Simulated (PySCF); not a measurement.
# [(SH)2FCr(mu-O)Cr(SH)2F]: magnetic exchange

Aim: compute the magnetic exchange of [(SH)2FCr(mu-O)Cr(SH)2F].

Computed with PySCF 2.14.0 and routines of our own; the level stands in each step. Atoms count from 0.

### 1 The starting structure

13 atoms, charge 0, high-spin multiplicity 5; geometry from: idealised, bond lengths from ionic radii.

The system (corner-sharing dimer): [(SH)2FCr(mu-O)Cr(SH)2F]. The metals (Cr(IV), Cr(IV)) are 3.34 Å apart; the bridge angle is 158°; the spin sites are atom 0 (2 unpaired) and atom 1 (2 unpaired).

### 2 Magnetic exchange: PBE0/def2-SVP H:def2-SV(P)

The job: settings as JSON, then the geometry in Å.

```
{"job": {"kind": "bs", "xc": "PBE0", "basis": {"default": "def2-SVP", "H": "def2-SV(P)"}, "grid": 1}, "charge": 0, "high_spin_multiplicity": 5, "spin_sites": [[[0], 2], [[1], 2]]}
Cr    -1.738000     0.130400    -0.594500
Cr     1.602400     0.130400    -0.594500
O     -0.067800     0.447500    -0.594500
S     -2.447900    -0.004400     1.451800
H     -1.657500     0.941000     2.003200
F     -2.562700     1.403600    -1.405500
S     -2.117400    -1.745500    -1.617600
H     -2.277500    -2.537400    -0.536100
S      2.042500    -1.426000     0.852500
H      1.841400    -0.714700     1.982100
F      2.086800    -0.388900    -2.161200
S      2.681000     1.937500    -0.064800
H      2.614700     1.826400     1.278900
```

Method: PBE0/def2-SVP H:def2-SV(P) high-spin and broken-symmetry single points, gas phase.

The run is started by

```bash
OMP_NUM_THREADS=1 python exch_run.py task.json out
```

This one command runs all jobs of the session in turn.

The program printed, cut to the lines that bear on the results:

```text
high-spin state, multiplicity 5
final grid: 65840 points
cycle   1  E = -3956.0387525630  dE =  1.075e+00  |g| = 1.364e+00  |ddm| = 3.613e+00
cycle   2  E = -3941.5988014603  dE =  1.444e+01  |g| = 3.908e+00  |ddm| = 9.209e+00
cycle   3  E = -3955.8557500548  dE = -1.426e+01  |g| = 1.672e+00  |ddm| = 9.157e+00
cycle   4  E = -3956.5539546366  dE = -6.982e-01  |g| = 8.755e-01  |ddm| = 8.137e-01
cycle   5  E = -3954.0439509166  dE =  2.510e+00  |g| = 2.815e+00  |ddm| = 1.806e+00
cycle   6  E = -3956.8592013104  dE = -2.815e+00  |g| = 4.385e-01  |ddm| = 1.613e+00
cycle   7  E = -3956.8572928693  dE =  1.908e-03  |g| = 4.495e-01  |ddm| = 5.592e-01
cycle   8  E = -3956.9400839269  dE = -8.279e-02  |g| = 1.033e-01  |ddm| = 3.542e-01
cycle   9  E = -3956.9448513799  dE = -4.767e-03  |g| = 3.739e-02  |ddm| = 1.029e-01
cycle  10  E = -3956.9458535289  dE = -1.002e-03  |g| = 1.689e-02  |ddm| = 5.752e-02
[... 6 cycles left out ...]
cycle  17  E = -3956.9467329595  dE = -3.296e-06  |g| = 1.307e-03  |ddm| = 4.772e-03
cycle  18  E = -3956.9467342574  dE = -1.298e-06  |g| = 9.052e-04  |ddm| = 3.196e-03
cycle  19  E = -3956.9467347985  dE = -5.411e-07  |g| = 6.010e-04  |ddm| = 1.597e-03
cycle  20  E = -3956.9467351441  dE = -3.456e-07  |g| = 2.751e-04  |ddm| = 1.282e-03
cycle  21  E = -3956.9467353038  dE = -1.597e-07  |g| = 1.915e-04  |ddm| = 1.130e-03
cycle  22  E = -3956.9467353917  dE = -8.788e-08  |g| = 1.757e-04  |ddm| = 7.816e-04
cycle  23  E = -3956.9467354441  dE = -5.239e-08  |g| = 1.467e-04  |ddm| = 7.707e-04
cycle  24  E = -3956.9467354754  dE = -3.137e-08  |g| = 9.470e-05  |ddm| = 4.728e-04
cycle  25  E = -3956.9467354951  dE = -1.966e-08  |g| = 7.735e-05  |ddm| = 4.059e-04
cycle  26  E = -3956.9467355048  dE = -9.753e-09  |g| = 5.464e-05  |ddm| = 3.547e-04
converged SCF energy = -3956.9467355048

broken-symmetry state, M_S = 0, start: spins of the second site flipped
final grid: 65840 points
cycle   1  E = -3956.9430073051  dE = -7.712e-03  |g| = 5.663e-02  |ddm| = 2.054e-01
cycle   2  E = -3956.9218115402  dE =  2.120e-02  |g| = 2.225e-01  |ddm| = 2.183e-01
cycle   3  E = -3956.9458712717  dE = -2.406e-02  |g| = 1.257e-02  |ddm| = 1.720e-01
cycle   4  E = -3956.9464851006  dE = -6.138e-04  |g| = 1.525e-02  |ddm| = 6.085e-02
cycle   5  E = -3956.9467763643  dE = -2.913e-04  |g| = 8.062e-03  |ddm| = 3.468e-02
cycle   6  E = -3956.9468394907  dE = -6.313e-05  |g| = 1.120e-02  |ddm| = 2.364e-02
cycle   7  E = -3956.9469582861  dE = -1.188e-04  |g| = 3.772e-03  |ddm| = 3.089e-02
cycle   8  E = -3956.9469686063  dE = -1.032e-05  |g| = 1.628e-03  |ddm| = 6.440e-03
cycle   9  E = -3956.9469724897  dE = -3.883e-06  |g| = 7.122e-04  |ddm| = 5.799e-03
cycle  10  E = -3956.9469732280  dE = -7.383e-07  |g| = 2.893e-04  |ddm| = 2.251e-03
cycle  11  E = -3956.9469734527  dE = -2.247e-07  |g| = 1.487e-04  |ddm| = 1.274e-03
cycle  12  E = -3956.9469735397  dE = -8.702e-08  |g| = 1.485e-04  |ddm| = 7.653e-04
cycle  13  E = -3956.9469735861  dE = -4.641e-08  |g| = 1.071e-04  |ddm| = 5.814e-04
cycle  14  E = -3956.9469736183  dE = -3.215e-08  |g| = 1.006e-04  |ddm| = 5.603e-04
cycle  15  E = -3956.9469736347  dE = -1.641e-08  |g| = 1.008e-04  |ddm| = 3.942e-04
cycle  16  E = -3956.9469736368  dE = -2.151e-09  |g| = 9.136e-05  |ddm| = 1.292e-04
converged SCF energy = -3956.9469736368

<S^2> high spin = 6.1418, broken symmetry = 2.0951
E(HS) - E(BS) = 52.26 cm-1
J_noodleman = -13.07 cm-1
J_unprojected = -8.71 cm-1
J_yamaguchi = -12.92 cm-1
```

Wall time 80 s (1 thread of Arm Neoverse V1, shared host); peak memory 0.73 GiB.

From this job:

```csv
quantity,value
J (Yamaguchi),-13 cm⁻¹
"low less high spin, projected",-0.2 kcal/mol
```

Mulliken spin populations of the high-spin state:

Cr0 2.18; Cr1 2.18; O2 -0.06; S3 -0.10; H4 0.02; F5 0.01; S6 -0.12; H7 0.02; S8 -0.09; H9 0.02; F10 0.04; S11 -0.12; H12 0.02

The fields below are evaluated on a grid from the run's orbitals.

ELF in a plane through or near 5 of the atoms.

Ten even steps from '0' (0.00) to '9' (1.00):
```
0000000000000000000000000000
0000000000000000000000000000
0000000000000000000000000000
0000000000000015411221000000
0000000000000189953566300000
0000156510000168866887510000
0000699950000013557887510000
0001799971000000246776300000
0002589853103541133111000000
0025676663006885576400000000
0036788753535667475313530000
0015777626252786122478863000
0001343103551131137778986100
0000000036652000157778985100
0000000168486200257888864000
0000000158885100135666531000
0000000024442000001222100000
0000000000000000000000000000
0000000000000000000000000000
0000000000000000000000000000
```
The map spans 11.5 Å across and 10.3 Å up, centred on the molecule. Atoms in the plane (x, y in Å): Cr0 (1.7, 0.1), Cr1 (-1.5, -0.9), O2 (0.1, -0.2), F10 (-1.5, -2.5), H12 (-3.2, 1.2).

On the surface of density 0.002 e/bohr³ the electrostatic potential runs from -1.09 V near F10 to 2.12 V near H9.

The spin density lies nearest to Cr0 42 %, Cr1 41 %.

### 3 Magnetic exchange: CASSCF and SC-NEVPT2/def2-SVP H:def2-SV(P) (4,4)

Settings changed since step 2:

```diff
@@ -1,2 +1,2 @@
-{"job": {"kind": "bs", "xc": "PBE0", "basis": {"default": "def2-SVP", "H": "def2-SV(P)"}, "grid": 1}, "charge": 0, "high_spin_multiplicity": 5, "spin_sites": [[[0], 2], [[1], 2]]}
+{"job": {"kind": "cas", "xc": "PBE0", "basis": {"default": "def2-SVP", "H": "def2-SV(P)"}, "grid": 1, "active": "magnetic", "zfs": false, "npt": 3}, "charge": 0, "high_spin_multiplicity": 5, "spin_sites": [[[0], 2], [[1], 2]]}
 Cr    -1.738000     0.130400    -0.594500
```

Level: CASSCF and SC-NEVPT2/def2-SVP H:def2-SV(P) spin states, gas phase.

The program printed:

```text
start orbitals: natural orbitals of the high-spin PBE0 determinant (converged)
active space: 4 electrons in 4 orbitals, 69 closed; orbitals optimised for multiplicities 5 3 1
macro   0  E = -3951.5728549533  dE =  0.000e+00  |g| = 1.228e+00
macro   1  E = -3951.6510663444  dE = -7.821e-02  |g| = 9.196e-01
macro   2  E = -3951.7091625373  dE = -5.810e-02  |g| = 3.604e-01
macro   3  E = -3951.7146934259  dE = -5.531e-03  |g| = 5.802e-02
macro   4  E = -3951.7153342514  dE = -6.408e-04  |g| = 3.166e-02
macro   5  E = -3951.7159321061  dE = -5.979e-04  |g| = 3.933e-02
macro   6  E = -3951.7161247732  dE = -1.927e-04  |g| = 2.449e-02
macro   7  E = -3951.7162465722  dE = -1.218e-04  |g| = 1.283e-02
macro   8  E = -3951.7163027026  dE = -5.613e-05  |g| = 1.319e-02
macro   9  E = -3951.7163324908  dE = -2.979e-05  |g| = 8.770e-03
macro  10  E = -3951.7163472930  dE = -1.480e-05  |g| = 4.457e-03
macro  11  E = -3951.7163541469  dE = -6.854e-06  |g| = 3.886e-03
macro  12  E = -3951.7163579721  dE = -3.825e-06  |g| = 2.764e-03
macro  13  E = -3951.7163608032  dE = -2.831e-06  |g| = 1.584e-03
macro  14  E = -3951.7163619625  dE = -1.159e-06  |g| = 1.273e-03
macro  15  E = -3951.7163623700  dE = -4.075e-07  |g| = 7.575e-04
macro  16  E = -3951.7163627484  dE = -3.784e-07  |g| = 7.362e-04
macro  17  E = -3951.7163628236  dE = -7.521e-08  |g| = 6.114e-04
macro  18  E = -3951.7163628941  dE = -7.051e-08  |g| = 4.277e-04
macro  19  E = -3951.7163629580  dE = -6.386e-08  |g| = 3.322e-04
macro  20  E = -3951.7163629764  dE = -1.845e-08  |g| = 2.179e-04
CASSCF converged, mean energy = -3951.7163629764
2S+1 = 5  root 0  E(CAS) = -3951.71568794  E(NEVPT2) = -3953.53472703  occupations 1.000 1.000 1.000 1.000
2S+1 = 3  root 0  E(CAS) = -3951.71649192  E(NEVPT2) = -3953.53598970  occupations 1.046 1.044 0.956 0.954
2S+1 = 1  root 0  E(CAS) = -3951.71690906  E(NEVPT2) = -3953.53678200  occupations 1.070 1.067 0.933 0.930
```

Wall time 26 s (1 thread of Arm Neoverse V1, shared host); peak memory 0.68 GiB.

Key values:

```csv
quantity,value
J (CASSCF),-44 cm⁻¹
J (NEVPT2),-69 cm⁻¹
low less high spin (NEVPT2),-1.3 kcal/mol
diradical index y0,0.93
```

### 4 Magnetic exchange: BHandHLYP/def2-SVP H:def2-SV(P)

Settings changed since step 3:

```diff
@@ -1,2 +1,2 @@
-{"job": {"kind": "cas", "xc": "PBE0", "basis": {"default": "def2-SVP", "H": "def2-SV(P)"}, "grid": 1, "active": "magnetic", "zfs": false, "npt": 3}, "charge": 0, "high_spin_multiplicity": 5, "spin_sites": [[[0], 2], [[1], 2]]}
+{"job": {"kind": "bs", "xc": "BHandHLYP", "basis": {"default": "def2-SVP", "H": "def2-SV(P)"}, "grid": 1}, "charge": 0, "high_spin_multiplicity": 5, "spin_sites": [[[0], 2], [[1], 2]]}
 Cr    -1.738000     0.130400    -0.594500
```

Level: BHandHLYP/def2-SVP H:def2-SV(P) high-spin and broken-symmetry single points, gas phase.

The program printed:

```text
high-spin state, multiplicity 5
final grid: 65840 points
cycle   1  E = -3957.8973292871  dE =  6.651e-03  |g| = 2.279e-01  |ddm| = 2.709e-01
cycle   2  E = -3957.7071277686  dE =  1.902e-01  |g| = 7.069e-01  |ddm| = 6.519e-01
cycle   3  E = -3957.9199633287  dE = -2.128e-01  |g| = 3.691e-02  |ddm| = 4.993e-01
cycle   4  E = -3957.9205741643  dE = -6.108e-04  |g| = 2.310e-02  |ddm| = 5.346e-02
cycle   5  E = -3957.9210516813  dE = -4.775e-04  |g| = 1.021e-02  |ddm| = 3.343e-02
cycle   6  E = -3957.9211779367  dE = -1.263e-04  |g| = 6.490e-03  |ddm| = 1.421e-02
cycle   7  E = -3957.9213603830  dE = -1.824e-04  |g| = 7.528e-03  |ddm| = 2.793e-02
cycle   8  E = -3957.9215789899  dE = -2.186e-04  |g| = 6.006e-03  |ddm| = 4.647e-02
cycle   9  E = -3957.9216676149  dE = -8.863e-05  |g| = 1.129e-03  |ddm| = 3.700e-02
cycle  10  E = -3957.9216730755  dE = -5.461e-06  |g| = 7.422e-04  |ddm| = 6.853e-03
cycle  11  E = -3957.9216747326  dE = -1.657e-06  |g| = 5.495e-04  |ddm| = 2.927e-03
cycle  12  E = -3957.9216760775  dE = -1.345e-06  |g| = 3.436e-04  |ddm| = 2.922e-03
cycle  13  E = -3957.9216766030  dE = -5.255e-07  |g| = 2.203e-04  |ddm| = 2.086e-03
cycle  14  E = -3957.9216767489  dE = -1.459e-07  |g| = 1.489e-04  |ddm| = 1.176e-03
cycle  15  E = -3957.9216768116  dE = -6.272e-08  |g| = 1.238e-04  |ddm| = 9.757e-04
cycle  16  E = -3957.9216768350  dE = -2.333e-08  |g| = 9.520e-05  |ddm| = 3.458e-04
cycle  17  E = -3957.9216768412  dE = -6.221e-09  |g| = 7.266e-05  |ddm| = 1.541e-04
converged SCF energy = -3957.9216768412

broken-symmetry state, M_S = 0, start: spins of the second site flipped
final grid: 65840 points
cycle   1  E = -3957.9142051637  dE = -9.381e-03  |g| = 5.735e-02  |ddm| = 1.710e-01
cycle   2  E = -3957.9076605960  dE =  6.545e-03  |g| = 1.421e-01  |ddm| = 1.720e-01
cycle   3  E = -3957.9178875552  dE = -1.023e-02  |g| = 1.724e-02  |ddm| = 1.195e-01
cycle   4  E = -3957.9194104804  dE = -1.523e-03  |g| = 1.505e-02  |ddm| = 7.438e-02
cycle   5  E = -3957.9202217407  dE = -8.113e-04  |g| = 1.255e-02  |ddm| = 4.854e-02
cycle   6  E = -3957.9215740009  dE = -1.352e-03  |g| = 1.333e-02  |ddm| = 1.192e-01
cycle   7  E = -3957.9219219850  dE = -3.480e-04  |g| = 9.361e-03  |ddm| = 4.746e-02
cycle   8  E = -3957.9221298368  dE = -2.079e-04  |g| = 5.477e-03  |ddm| = 3.939e-02
cycle   9  E = -3957.9222171316  dE = -8.729e-05  |g| = 2.304e-03  |ddm| = 3.188e-02
cycle  10  E = -3957.9222357864  dE = -1.865e-05  |g| = 1.028e-03  |ddm| = 1.869e-02
cycle  11  E = -3957.9222381599  dE = -2.374e-06  |g| = 5.236e-04  |ddm| = 3.348e-03
cycle  12  E = -3957.9222391489  dE = -9.889e-07  |g| = 4.781e-04  |ddm| = 3.155e-03
cycle  13  E = -3957.9222396391  dE = -4.903e-07  |g| = 1.717e-04  |ddm| = 1.845e-03
cycle  14  E = -3957.9222397228  dE = -8.362e-08  |g| = 1.507e-04  |ddm| = 6.792e-04
cycle  15  E = -3957.9222397813  dE = -5.851e-08  |g| = 1.180e-04  |ddm| = 6.081e-04
cycle  16  E = -3957.9222397925  dE = -1.118e-08  |g| = 9.823e-05  |ddm| = 2.531e-04
cycle  17  E = -3957.9222398132  dE = -2.078e-08  |g| = 6.170e-05  |ddm| = 3.370e-04
cycle  18  E = -3957.9222398224  dE = -9.178e-09  |g| = 3.869e-05  |ddm| = 2.391e-04
converged SCF energy = -3957.9222398224

<S^2> high spin = 6.3295, broken symmetry = 2.2969
E(HS) - E(BS) = 123.56 cm-1
J_noodleman = -30.89 cm-1
J_unprojected = -20.59 cm-1
J_yamaguchi = -30.64 cm-1
```

It took 75 s on 1 thread of Arm Neoverse V1, shared host; peak memory 0.69 GiB.

From this job:

```csv
quantity,value
J (Yamaguchi),-31 cm⁻¹
"low less high spin, projected",-0.6 kcal/mol
```

### 5 Magnetic exchange: CASSCF and SC-NEVPT2/def2-SVP H:def2-SV(P) (4,4) in acetonitrile

Settings changed since step 4:

```diff
@@ -1,2 +1,2 @@
-{"job": {"kind": "bs", "xc": "BHandHLYP", "basis": {"default": "def2-SVP", "H": "def2-SV(P)"}, "grid": 1}, "charge": 0, "high_spin_multiplicity": 5, "spin_sites": [[[0], 2], [[1], 2]]}
+{"job": {"kind": "cas", "xc": "PBE0", "basis": {"default": "def2-SVP", "H": "def2-SV(P)"}, "grid": 1, "active": "magnetic", "zfs": false, "npt": 3, "solvent": "acetonitrile"}, "charge": 0, "high_spin_multiplicity": 5, "spin_sites": [[[0], 2], [[1], 2]]}
 Cr    -1.738000     0.130400    -0.594500
```

Method: CASSCF and SC-NEVPT2/def2-SVP H:def2-SV(P) spin states, IEF-PCM acetonitrile.

The program printed:

```text
start orbitals: natural orbitals of the high-spin PBE0 determinant (converged)
active space: 4 electrons in 4 orbitals, 69 closed; orbitals optimised for multiplicities 5 3 1
macro   0  E = -3951.5976600308  dE =  0.000e+00  |g| = 1.224e+00
macro   1  E = -3951.6753876279  dE = -7.773e-02  |g| = 9.060e-01
macro   2  E = -3951.7320544027  dE = -5.667e-02  |g| = 3.594e-01
macro   3  E = -3951.7375255159  dE = -5.471e-03  |g| = 5.745e-02
macro   4  E = -3951.7381626448  dE = -6.371e-04  |g| = 3.169e-02
macro   5  E = -3951.7387639678  dE = -6.013e-04  |g| = 3.965e-02
macro   6  E = -3951.7389460261  dE = -1.821e-04  |g| = 2.480e-02
macro   7  E = -3951.7390627465  dE = -1.167e-04  |g| = 1.266e-02
macro   8  E = -3951.7391191690  dE = -5.642e-05  |g| = 1.360e-02
macro   9  E = -3951.7391494941  dE = -3.033e-05  |g| = 8.887e-03
macro  10  E = -3951.7391651198  dE = -1.563e-05  |g| = 4.164e-03
macro  11  E = -3951.7391723381  dE = -7.218e-06  |g| = 3.757e-03
macro  12  E = -3951.7391761265  dE = -3.788e-06  |g| = 2.850e-03
macro  13  E = -3951.7391789064  dE = -2.780e-06  |g| = 1.660e-03
macro  14  E = -3951.7391801019  dE = -1.195e-06  |g| = 1.254e-03
macro  15  E = -3951.7391805064  dE = -4.045e-07  |g| = 7.640e-04
macro  16  E = -3951.7391808883  dE = -3.819e-07  |g| = 7.336e-04
macro  17  E = -3951.7391809646  dE = -7.621e-08  |g| = 5.611e-04
macro  18  E = -3951.7391810339  dE = -6.935e-08  |g| = 4.588e-04
macro  19  E = -3951.7391810914  dE = -5.750e-08  |g| = 3.113e-04
macro  20  E = -3951.7391811088  dE = -1.736e-08  |g| = 2.033e-04
CASSCF converged, mean energy = -3951.7391811088
2S+1 = 5  root 0  E(CAS) = -3951.73848875  E(NEVPT2) = -3953.55399737  occupations 1.000 1.000 1.000 1.000
2S+1 = 3  root 0  E(CAS) = -3951.73931335  E(NEVPT2) = -3953.55528682  occupations 1.046 1.044 0.956 0.954
2S+1 = 1  root 0  E(CAS) = -3951.73974123  E(NEVPT2) = -3953.55609848  occupations 1.070 1.067 0.933 0.930
```

Wall time 82 s (1 thread of Arm Neoverse V1, shared host); peak memory 0.78 GiB.

The solvent's field is frozen at that of the high-spin determinant; only differences between these total energies have meaning.

From this job:

```csv
quantity,value
J (CASSCF),-45 cm⁻¹
J (NEVPT2),-71 cm⁻¹
low less high spin (NEVPT2),-1.3 kcal/mol
diradical index y0,0.93
```

### 6 Spin gaps side by side

J for H = −2J S1·S2; the gap is low spin less high spin (projected; unprojected where the broken-symmetry state collapsed; or NEVPT2):

```csv
step,level,geometry,J (cm⁻¹),gap (kcal/mol),time
2,PBE0/def2-SVP H:def2-SV(P),one,-13,-0.2,80 s
3,"CASSCF and SC-NEVPT2/def2-SVP H:def2-SV(P) (4,4)",one,-69,-1.3,26 s
4,BHandHLYP/def2-SVP H:def2-SV(P),one,-31,-0.6,75 s
5,"CASSCF and SC-NEVPT2/def2-SVP H:def2-SV(P) (4,4) in acetonitrile",one,-71,-1.3,82 s
```

CASSCF times leave out a start SCF that an earlier step had already made.

### 7 What came out

```
                                                          quantity                                                                                                            value
                J (Yamaguchi) (step 2, PBE0/def2-SVP H:def2-SV(P))                                                                                                         -13 cm⁻¹
low less high spin, projected (step 2, PBE0/def2-SVP H:def2-SV(P))                                                                                                    -0.2 kcal/mol
                                                 surface potential                                                                               -1.09 V near F10 to 2.12 V near H9
                                                                 J  -71 (CASSCF and SC-NEVPT2/def2-SVP H:def2-SV(P) (4,4) in acetonitrile) to -13 cm⁻¹ (PBE0/def2-SVP H:def2-SV(P))
```

What this shows: The levels with a meaningful J put the low-spin state lower (antiferromagnetic coupling), from -71 to -13 cm⁻¹.
